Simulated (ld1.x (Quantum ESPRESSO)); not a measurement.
# A PAW potential for titanium, from input to tests

Task: generate the file, and judge it by its errors in other configurations, its logarithmic derivatives, its ghosts and its cutoff.

Method: ld1.x (Quantum ESPRESSO) 7.5, PBE, scalar-relativistic.

**1. The design**

The settings as typed:

```json
{"element": "titanium (Ti, Z = 22)", "type": "PAW", "frozen core": "[Ne]", "valence charge": "12", "reference configuration": "3s2 3p6 3d2 4s0.5 4p0 (charge +1.5)", "partial waves": "3s (bound): rcut 1.45, rcutus 1.65 bohr; 4s (bound): rcut 1.45, rcutus 1.65 bohr; 3p (bound): rcut 1.45, rcutus 1.90 bohr; 4p (bound, empty): rcut 1.45, rcutus 1.90 bohr; 3d (bound): rcut 1.50, rcutus 1.60 bohr; 3d channel at 0.6 Ry: rcut 1.50, rcutus 1.60 bohr", "local potential": "all-electron potential smoothed inside 1.55 bohr (lloc = -1)", "core correction": "not asked for", "augmentation charge": "BESSEL, radius 1.60 bohr"}
```

The nodes and maxima of the atom's own shells, from an earlier all-electron run, set the scale for the radii.

All-electron outer shells of the reference configuration (PBE, scalar-relativistic, ld1.x):

```csv
shell,level (eV),outermost node (bohr),outermost maximum (bohr)
2p,-455.68,–,0.22
3s,-74.07,0.40,0.87
3p,-50.30,0.37,0.90
3d,-15.38,–,0.97
4s,-13.54,1.23,2.67
4p,-9.45,1.36,3.19
4f,-2.35,–,7.36
```

**2. Generating the potential**

The input, Ti.in:

```
 &input
   title='Ti', zed=22., rel=1, dft='PBE', iswitch=3,
   config='[Ar] 3d2 4s0.5 4p0',
   nld=3, rlderiv=2.05, eminld=-7.0, emaxld=5.0, deld=0.02
 /
 &inputp
   pseudotype=3, lpaw=.true., tm=.true., lloc=-1, rcloc=1.55,
   nlcc=.false.,
   which_augfun='BESSEL', rmatch_augfun=1.60,
   file_pseudopw='Ti.UPF', file_wfcaegen='ae.wfc', file_wfcncgen='nc.wfc', file_beta='beta', file_chi='chi', file_wfcusgen='us.wfc'
 /
6
3S  1  0   2.00   0.00  1.45  1.65  0.0
4S  2  0   0.50   0.00  1.45  1.65  0.0
3P  2  1   6.00   0.00  1.45  1.90  0.0
4P  3  1   0.00   0.00  1.45  1.90  0.0
3D  3  2   2.00   0.00  1.50  1.60  0.0
3D  3  2   0.00   0.60  1.50  1.60  0.0
 &test
   configts(1)='3s2 3p6 3d2 4s0.5 4p0'
 /
```

Run with:

```bash
ld1.x < Ti.in > Ti.out
```

What the program wrote to Ti.out (without the banner and most projector matrices):

```text
     Program LD1 v.7.5
     --------------------------- All-electron run ----------------------------

     Ti
     scalar relativistic calculation

     atomic number is 22.00
     dft =PBE   lsd =0 sic =0 latt =0  beta=0.20 tr2=1.0E-14
     Exchange-correlation= PBE
                           (   1   4   3   4   0   0   0)
     mesh =1177 r(mesh) = 100.37945 a.u. xmin = -7.00 dx = 0.01250
     1 Ry =  13.60569312 eV, c = 137.03599908

     n l     nl                  e(Ry)          e(Ha)          e(eV)
     1 0     1S 1( 2.00)      -358.7121      -179.3560     -4880.5265
     2 0     2S 1( 2.00)       -40.3020       -20.1510      -548.3364
     2 1     2P 1( 6.00)       -33.4919       -16.7459      -455.6799
     3 0     3S 1( 2.00)        -5.4444        -2.7222       -74.0748
     3 1     3P 1( 6.00)        -3.6972        -1.8486       -50.3036
     3 2     3D 1( 2.00)        -1.1305        -0.5653       -15.3818
     4 0     4S 1( 0.50)        -0.9953        -0.4977       -13.5421
     4 1     4P 1( 0.00)        -0.6946        -0.3473        -9.4502

     final scf error:  6.6E-15 reached in  20 iterations

     Etot =   -1706.152681 Ry,    -853.076340 Ha,  -23213.389797 eV

     Ekin =    1720.560539 Ry,     860.280269 Ha,   23409.418693 eV
     Encl =   -4039.299792 Ry,   -2019.649896 Ha,  -54957.473396 eV
     Eh   =     695.941637 Ry,     347.970819 Ha,    9468.768351 eV
     Exc  =     -83.355066 Ry,     -41.677533 Ha,   -1134.103446 eV

     normalization and overlap integrals

     s(1S/1S) =  1.000000  <r> =   0.0696  <r2> =    0.0065  r(max) =   0.0455
     s(2S/2S) =  1.000000  <r> =   0.3249  <r2> =    0.1248  r(max) =   0.2682
     s(2P/2P) =  1.000000  <r> =   0.2899  <r2> =    0.1037  r(max) =   0.2196
     s(3S/3S) =  1.000000  <r> =   1.0072  <r2> =    1.1699  r(max) =   0.8685
     s(3P/3P) =  1.000000  <r> =   1.0848  <r2> =    1.3857  r(max) =   0.9016
     s(3D/3D) =  1.000000  <r> =   1.4745  <r2> =    2.8135  r(max) =   0.9719
     s(4S/4S) =  1.000000  <r> =   3.0607  <r2> =   10.6212  r(max) =   2.6750
     s(4P/4P) =  1.000000  <r> =   3.6925  <r2> =   15.5001  r(max) =   3.1866

     ------------------------ End of All-electron run ------------------------

     --------------------- Generating PAW atomic setup --------------------

      Generating local potential from pseudized AE potential:
      Matching radius rcloc =   1.5500

      Local pseudo, rcloc= 1.543 Estimated cut-off energy=     9.99 Ry

      Computing core charge for PAW:

       r > 0.52 : true rho core
       r < 0.52 : rho core = a sin(br)/r    a=  22.56  b=   5.13

      Integrated core pseudo-charge :   3.01
      Wfc-us  3S rcutus= 1.664  Estimated cut-off energy=    19.56 Ry
      Wfc-us  4S rcutus= 1.664  Estimated cut-off energy=    40.13 Ry
      Wfc-us  3P rcutus= 1.885  Estimated cut-off energy=    23.93 Ry
      Wfc-us  4P rcutus= 1.885  Estimated cut-off energy=    45.43 Ry
      Wfc-us  3D rcutus= 1.582  Estimated cut-off energy=    45.61 Ry
      Wfc-us  3D rcutus= 1.582  Estimated cut-off energy=    64.24 Ry

     Required augmentation: BESSEL   radius:    1.600000
     Suggested rho cutoff for augmentation:  38.67 Ry

     Estimated PAW energy = -182.231806 Ryd

     The PAW screened D coefficients
     3.59472     2.57358     0.00000     0.00000     0.00000     0.00000
     2.57358     1.21439     0.00000     0.00000     0.00000     0.00000
     0.00000     0.00000    -1.77938     0.38827     0.00000     0.00000
     0.00000     0.00000     0.38827    -0.06813     0.00000     0.00000
     0.00000     0.00000     0.00000     0.00000    -1.16483    -0.77171
     0.00000     0.00000     0.00000     0.00000    -0.77171    -0.51689

     The PAW descreened D coefficients (US)
     1.73395     0.57747     0.00000     0.00000     0.00000     0.00000
     0.57747    -0.09086     0.00000     0.00000     0.00000     0.00000
     0.00000     0.00000     1.74254    -0.80596     0.00000     0.00000
     0.00000     0.00000    -0.80596    -1.71250     0.00000     0.00000
     0.00000     0.00000     0.00000     0.00000     0.73734     0.67828
     0.00000     0.00000     0.00000     0.00000     0.67828     0.60095

     ------------------- End of pseudopotential generation -------------------

     [... the all-electron block is printed once more ...]


     Computing logarithmic derivative in   2.04465
     Computing logarithmic derivative in   2.04465
     Computing the partial wave expansion
     R is outside the sphere for l=    0 j= 0.00
     R is outside the sphere for l=    0 j= 0.00
     R is outside the sphere for l=    1 j= 0.00
     R is outside the sphere for l=    1 j= 0.00
     R is outside the sphere for l=    2 j= 0.00
     R is outside the sphere for l=    2 j= 0.00

     ---------------------- Testing the pseudopotential ----------------------

     Ti
     scalar relativistic calculation

     atomic number is 22.00   valence charge is 12.00
     dft = SLA  PW   PBX  PBC   lsd =0 sic =0 latt =0  beta=0.20 tr2=1.0E-14
     mesh =1177 r(mesh) = 100.37945 xmin = -7.00 dx = 0.01250

     n l     nl             e AE (Ry)        e PS (Ry)    De AE-PS (Ry)
     1 0     3S   1( 2.00)       -5.44440       -5.44438       -0.00002
     2 1     3P   1( 6.00)       -3.69724       -3.69723       -0.00002
     3 2     3D   1( 2.00)       -1.13054       -1.13053       -0.00001
     2 0     4S   1( 0.50)       -0.99533       -0.99532       -0.00000
     3 1     4P   1( 0.00)       -0.69457       -0.69457       -0.00000

     eps = 1.9E-16  iter =  6

     Etot =   -1706.152681 Ry,    -853.076340 Ha,  -23213.389797 eV
     Etotps =  -182.231801 Ry,     -91.115900 Ha,   -2479.389959 eV

     Ekin =     135.885883 Ry,      67.942942 Ha,    1848.821629 eV
     Encl =    -318.432477 Ry,    -159.216238 Ha,   -4332.494557 eV
     Ehrt =      83.669909 Ry,      41.834955 Ha,    1138.387108 eV
     Ecxc =     -83.355117 Ry,     -41.677558 Ha,   -1134.104138 eV

     ---------------------- End of pseudopotential test ----------------------
```

It took 2.1 s on 1 thread of Neoverse-V1, shared host. This counts the later configuration tests of the new file too.

All-electron and pseudo partial waves u(r) = r·R(r), from the program's wave files:

```
r (bohr)    4p AE    4p PS
   0.095  -0.1109   0.0235
   0.190  -0.1499   0.0901
   0.285  -0.0831   0.1894
   0.380   0.0236   0.3057
   0.475   0.1252   0.4210
   0.570   0.2016   0.5181
   0.665   0.2473   0.5827
   0.760   0.2635   0.6063
   0.855   0.2550   0.5865
   0.950   0.2274   0.5274
   1.045   0.1860   0.4379
   1.140   0.1354   0.3296
   1.235   0.0792   0.2150
   1.330   0.0202   0.1046
   1.425  -0.0394   0.0056
   1.520  -0.0980  -0.0787
   1.615  -0.1546  -0.1487
   1.710  -0.2084  -0.2074
   1.805  -0.2588  -0.2588
   1.900  -0.3055  -0.3055
   1.995  -0.3484  -0.3484
   2.090  -0.3873  -0.3873
   2.185  -0.4222  -0.4222
   2.280  -0.4531  -0.4531
   2.375  -0.4803  -0.4803
   2.470  -0.5037  -0.5037
```

**3. Testing the new file in other configurations**

The input, Ti.test.in:

```
 &input
   title='Ti', zed=22., rel=1, dft='PBE', iswitch=2,
   config='[Ar] 3d2 4s0.5 4p0'
 /
 &test
   file_pseudo='Ti.UPF', nconf=8,
   configts(1)='3s2 3p6 3d2 4s0.5 4p0',
   configts(2)='3s2 3p6 3d2 4s2 4p0',
   configts(3)='3s2 3p6 3d2 4s1 4p0',
   configts(4)='3s2 3p6 3d2 4s0 4p0',
   configts(5)='3s2 3p6 3d1 4s2 4p0',
   configts(6)='3s2 3p6 3d3 4s0 4p0',
   configts(7)='3s2 3p6 3d2 4s0 4p2',
   configts(8)='3s2 3p6 3d2.5 4s1.5 4p0'
 /
```

Run with:

```bash
ld1.x < Ti.test.in > Ti.test.out
```

Ti.test.out, the pseudopotential blocks:

```text
     ---------------------- Testing the pseudopotential ----------------------

     Ti
     scalar relativistic calculation

     atomic number is 22.00   valence charge is 12.00
     dft =SLA  PW   PBX  PBC   lsd =0 sic =0 latt =0  beta=0.20 tr2=1.0E-14
     mesh =1177 r(mesh) = 100.37945 xmin = -7.00 dx = 0.01250

     n l     nl             e AE (Ry)        e PS (Ry)    De AE-PS (Ry)
     1 0     3S   1( 2.00)       -5.44440       -5.44438       -0.00002
     2 1     3P   1( 6.00)       -3.69724       -3.69723       -0.00002
     3 2     3D   1( 2.00)       -1.13054       -1.13053       -0.00001
     2 0     4S   1( 0.50)       -0.99533       -0.99532       -0.00000
     3 1     4P   1( 0.00)       -0.69457       -0.69457       -0.00000

     eps = 1.9E-16  iter =  6

     Etot =   -1706.152681 Ry,    -853.076340 Ha,  -23213.389797 eV
     Etotps =  -182.231801 Ry,     -91.115900 Ha,   -2479.389959 eV

     Ekin =     135.885883 Ry,      67.942942 Ha,    1848.821629 eV
     Encl =    -318.432477 Ry,    -159.216238 Ha,   -4332.494557 eV
     Ehrt =      83.669909 Ry,      41.834955 Ha,    1138.387108 eV
     Ecxc =     -83.355117 Ry,     -41.677558 Ha,   -1134.104138 eV

     ---------------------- End of pseudopotential test ----------------------

     ---------------------- Testing the pseudopotential ----------------------

     Ti
     [...]
     n l     nl             e AE (Ry)        e PS (Ry)    De AE-PS (Ry)
     1 0     3S   1( 2.00)       -4.60347       -4.60130       -0.00216
     2 1     3P   1( 6.00)       -2.85621       -2.85125       -0.00496
     3 2     3D   1( 2.00)       -0.31302       -0.30908       -0.00394
     2 0     4S   1( 2.00)       -0.32830       -0.32903        0.00073
     3 1     4P   1( 0.00)       -0.10777       -0.10854        0.00077

     eps = 4.6E-15  iter = 16

     Etot =   -1707.131133 Ry,    -853.565567 Ha,  -23226.702321 eV
     Etotps =  -183.211078 Ry,     -91.605539 Ha,   -2492.713702 eV
     dEtot_ae =      -0.978452 Ry
     dEtot_ps =      -0.979277 Ry,   Delta E=       0.000825 Ry

     [...]
     ---------------------- End of pseudopotential test ----------------------

     ---------------------- Testing the pseudopotential ----------------------

     Ti
     [...]
     n l     nl             e AE (Ry)        e PS (Ry)    De AE-PS (Ry)
     1 0     3S   1( 2.00)       -5.13888       -5.13804       -0.00084
     2 1     3P   1( 6.00)       -3.39209       -3.39016       -0.00193
     3 2     3D   1( 2.00)       -0.83550       -0.83393       -0.00157
     2 0     4S   1( 1.00)       -0.76075       -0.76118        0.00043
     3 1     4P   1( 0.00)       -0.48549       -0.48578        0.00029

     eps = 1.8E-15  iter = 12

     Etot =   -1706.591160 Ry,    -853.295580 Ha,  -23219.355616 eV
     Etotps =  -182.670425 Ry,     -91.335213 Ha,   -2485.357747 eV
     dEtot_ae =      -0.438480 Ry
     dEtot_ps =      -0.438624 Ry,   Delta E=       0.000145 Ry

     [...]
     ---------------------- End of pseudopotential test ----------------------

     ---------------------- Testing the pseudopotential ----------------------

     Ti
     [...]
     n l     nl             e AE (Ry)        e PS (Ry)    De AE-PS (Ry)
     1 0     3S   1( 2.00)       -5.77330       -5.77407        0.00077
     2 1     3P   1( 6.00)       -4.02515       -4.02717        0.00201
     3 2     3D   1( 2.00)       -1.44648       -1.44820        0.00171
     2 0     4S   1( 0.00)       -1.24186       -1.24120       -0.00067
     3 1     4P   1( 0.00)       -0.91224       -0.91277        0.00054

     eps = 3.5E-15  iter = 22

     Etot =   -1705.593615 Ry,    -852.796807 Ha,  -23205.783315 eV
     Etotps =  -181.672853 Ry,     -90.836427 Ha,   -2471.785089 eV
     dEtot_ae =       0.559066 Ry
     dEtot_ps =       0.558948 Ry,   Delta E=       0.000118 Ry

     [...]
     ---------------------- End of pseudopotential test ----------------------

     ---------------------- Testing the pseudopotential ----------------------

     Ti
     [...]
     n l     nl             e AE (Ry)        e PS (Ry)    De AE-PS (Ry)
     1 0     3S   1( 2.00)       -5.55534       -5.53574       -0.01960  !
     2 1     3P   1( 6.00)       -3.78916       -3.75507       -0.03409  !
     3 2     3D   1( 1.00)       -1.16621       -1.13337       -0.03284  !
     2 0     4S   1( 2.00)       -0.87720       -0.88149        0.00429
     3 1     4P   1( 0.00)       -0.56807       -0.56622       -0.00185

     eps = 1.5E-15  iter = 22

     Etot =   -1706.414923 Ry,    -853.207461 Ha,  -23216.957777 eV
     Etotps =  -182.510433 Ry,     -91.255217 Ha,   -2483.180945 eV
     dEtot_ae =      -0.262242 Ry
     dEtot_ps =      -0.278632 Ry,   Delta E=       0.016391 Ry

     [...]
     ---------------------- End of pseudopotential test ----------------------

     ---------------------- Testing the pseudopotential ----------------------

     Ti
     [...]
     n l     nl             e AE (Ry)        e PS (Ry)    De AE-PS (Ry)
     1 0     3S   1( 2.00)       -4.81513       -4.81519        0.00005
     2 1     3P   1( 6.00)       -3.08246       -3.08846        0.00599  !
     3 2     3D   1( 3.00)       -0.58982       -0.59324        0.00343
     2 0     4S   1( 0.00)       -0.66089       -0.65734       -0.00355
     3 1     4P   1( 0.00)       -0.41316       -0.41268       -0.00048

     eps = 2.3E-15  iter = 19

     Etot =   -1706.587642 Ry,    -853.293821 Ha,  -23219.307744 eV
     Etotps =  -182.670512 Ry,     -91.335256 Ha,   -2485.358930 eV
     dEtot_ae =      -0.434961 Ry
     dEtot_ps =      -0.438711 Ry,   Delta E=       0.003750 Ry

     [...]
     ---------------------- End of pseudopotential test ----------------------

     ---------------------- Testing the pseudopotential ----------------------

     Ti
     [...]
     n l     nl             e AE (Ry)        e PS (Ry)    De AE-PS (Ry)
     1 0     3S   1( 2.00)       -4.79205       -4.79578        0.00374
     2 1     3P   1( 6.00)       -3.04438       -3.04755        0.00318
     3 2     3D   1( 2.00)       -0.48476       -0.48705        0.00230
     2 0     4S   1( 0.00)       -0.43039       -0.43091        0.00052
     3 1     4P   1( 2.00)       -0.18992       -0.19024        0.00032

     eps = 7.0E-15  iter = 11

     Etot =   -1706.669001 Ry,    -853.334501 Ha,  -23220.414691 eV
     Etotps =  -182.748457 Ry,     -91.374228 Ha,   -2486.419422 eV
     dEtot_ae =      -0.516320 Ry
     dEtot_ps =      -0.516656 Ry,   Delta E=       0.000336 Ry

     [...]
     ---------------------- End of pseudopotential test ----------------------

     ---------------------- Testing the pseudopotential ----------------------

     Ti
     [...]
     n l     nl             e AE (Ry)        e PS (Ry)    De AE-PS (Ry)
     1 0     3S   1( 2.00)       -4.46411       -4.46430        0.00019
     2 1     3P   1( 6.00)       -2.72338       -2.72444        0.00106
     3 2     3D   1( 2.50)       -0.21215       -0.21289        0.00074
     2 0     4S   1( 1.50)       -0.29708       -0.29675       -0.00033
     3 1     4P   1( 0.00)       -0.09238       -0.09340        0.00102

     eps = 2.7E-15  iter = 19

     Etot =   -1707.105206 Ry,    -853.552603 Ha,  -23226.349556 eV
     Etotps =  -183.184404 Ry,     -91.592202 Ha,   -2492.350783 eV
     dEtot_ae =      -0.952525 Ry
     dEtot_ps =      -0.952603 Ry,   Delta E=       0.000078 Ry

     [...]
     ---------------------- End of pseudopotential test ----------------------
```

The tests as a table, with energies relative to 3s2 3p6 3d2 4s0.5 4p0.

| valence configuration | charge | ΔE all-electron (eV) | error AE − PS (meV) |
| --- | --- | --- | --- |
| 3s2 3p6 3d2 4s2 4p0 | 0 | -13.313 | +11 |
| 3s2 3p6 3d2 4s1 4p0 | +1 | -5.966 | +2.0 |
| 3s2 3p6 3d2 4s0 4p0 | +2 | 7.606 | +1.6 |
| 3s2 3p6 3d1 4s2 4p0 | +1 | -3.568 | +223 |
| 3s2 3p6 3d3 4s0 4p0 | +1 | -5.918 | +51 |
| 3s2 3p6 3d2 4s0 4p2 | 0 | -7.025 | +4.6 |
| 3s2 3p6 3d2.5 4s1.5 4p0 | 0 | -12.960 | +1.1 |

**4. Logarithmic derivatives**

Taken from the files of the generation run. The phase is arctan(r·u′/u) with u = r·R, unwrapped, with energies in Ry. A pole is an energy at which the radial function vanishes at the test radius. The pseudo phase is shifted by a multiple of π to meet the all-electron one at the reference energy. Levels narrower than the energy grid can be missing from the poles. Left out: p, where the overlap operator is not positive , so their phases aren't trusted. The last column is the largest difference on the grid between −1 and +1 Ry.

| channel | radius (bohr) | reference (Ry) | poles AE | poles PS | window around the reference with phases within 0.05 rad (Ry) | largest difference near zero (rad) |
| --- | --- | --- | --- | --- | --- | --- |
| s | 2.04 | -1.00 | -5.23 | -5.23 | the whole range | 0.004 |
| d | 2.04 | -1.13 | -0.41 | -0.41 | the whole range | 0.000 |

Phases (rad) along the scan:

```
E (Ry)    s AE    s PS    d AE    d PS
 -7.00   1.304   1.304   1.372   1.372
 -6.48   1.253   1.253   1.363   1.363
 -5.96   1.077   1.077   1.352   1.352
 -5.44  -1.322  -1.322   1.339   1.339
 -4.92  -1.681  -1.681   1.323   1.323
 -4.40  -1.755  -1.755   1.304   1.304
 -3.88  -1.799  -1.799   1.278   1.278
 -3.36  -1.839  -1.839   1.242   1.243
 -2.84  -1.881  -1.881   1.187   1.187
 -2.32  -1.933  -1.933   1.086   1.086
 -1.80  -2.003  -2.003   0.817   0.817
 -1.28  -2.108  -2.108  -0.420  -0.420
 -0.76  -2.282  -2.282  -1.394  -1.394
 -0.24  -2.605  -2.604  -1.625  -1.625
  0.28  -3.177  -3.175  -1.740  -1.740
  0.80  -3.789  -3.786  -1.835  -1.835
  1.32  -4.155  -4.152  -1.943  -1.942
  1.84  -4.350  -4.347  -2.102  -2.102
  2.36  -4.464  -4.461  -2.400  -2.399
  2.88  -4.539  -4.535  -3.020  -3.015
  3.40  -4.592  -4.588  -3.779  -3.771
  3.92  -4.632  -4.627  -4.188  -4.183
  4.44  -4.664  -4.659  -4.384  -4.379
  4.96  -4.691  -4.685  -4.493  -4.489
```

**5. Cutoff and ghost test in a Bessel basis**

A separate test, outside the generator: the pseudo-atom's Hamiltonian at the reference potential is diagonalised in spherical Bessel functions j_l(qr) that vanish at 20 bohr, with q² up to the cutoff.

No cutoffs are read. The overlap operator is not positive in p (lowest eigenvalue -1.302), so the test is not defined there. The ghost test is not conclusive.

**6. Outcome**

| quantity | value |
| --- | --- |
| cutoffs | not determined |
| bound ghosts | not determined |
| largest test error (AE − PS) | +223 meV, for 3s2 3p6 3d1 4s2 4p0 |
| largest phase difference near zero energy, channels read | 0.004 rad |
| lowest eigenvalue of the overlap (Bessel basis) | -1.302 (p) |

In words: The overlap operator is not positive definite in p, so a plane-wave run would break down once the basis is large enough. By total energies transferability is poor: the largest error is 223 meV on 3.6 eV, for 3s2 3p6 3d1 4s2 4p0. No cutoffs are read. Ghosts could not be judged. Near zero energy the phases of the channels with partial waves that could be evaluated agree within 0.004 rad. All of this concerns the isolated atom, not yet a solid.
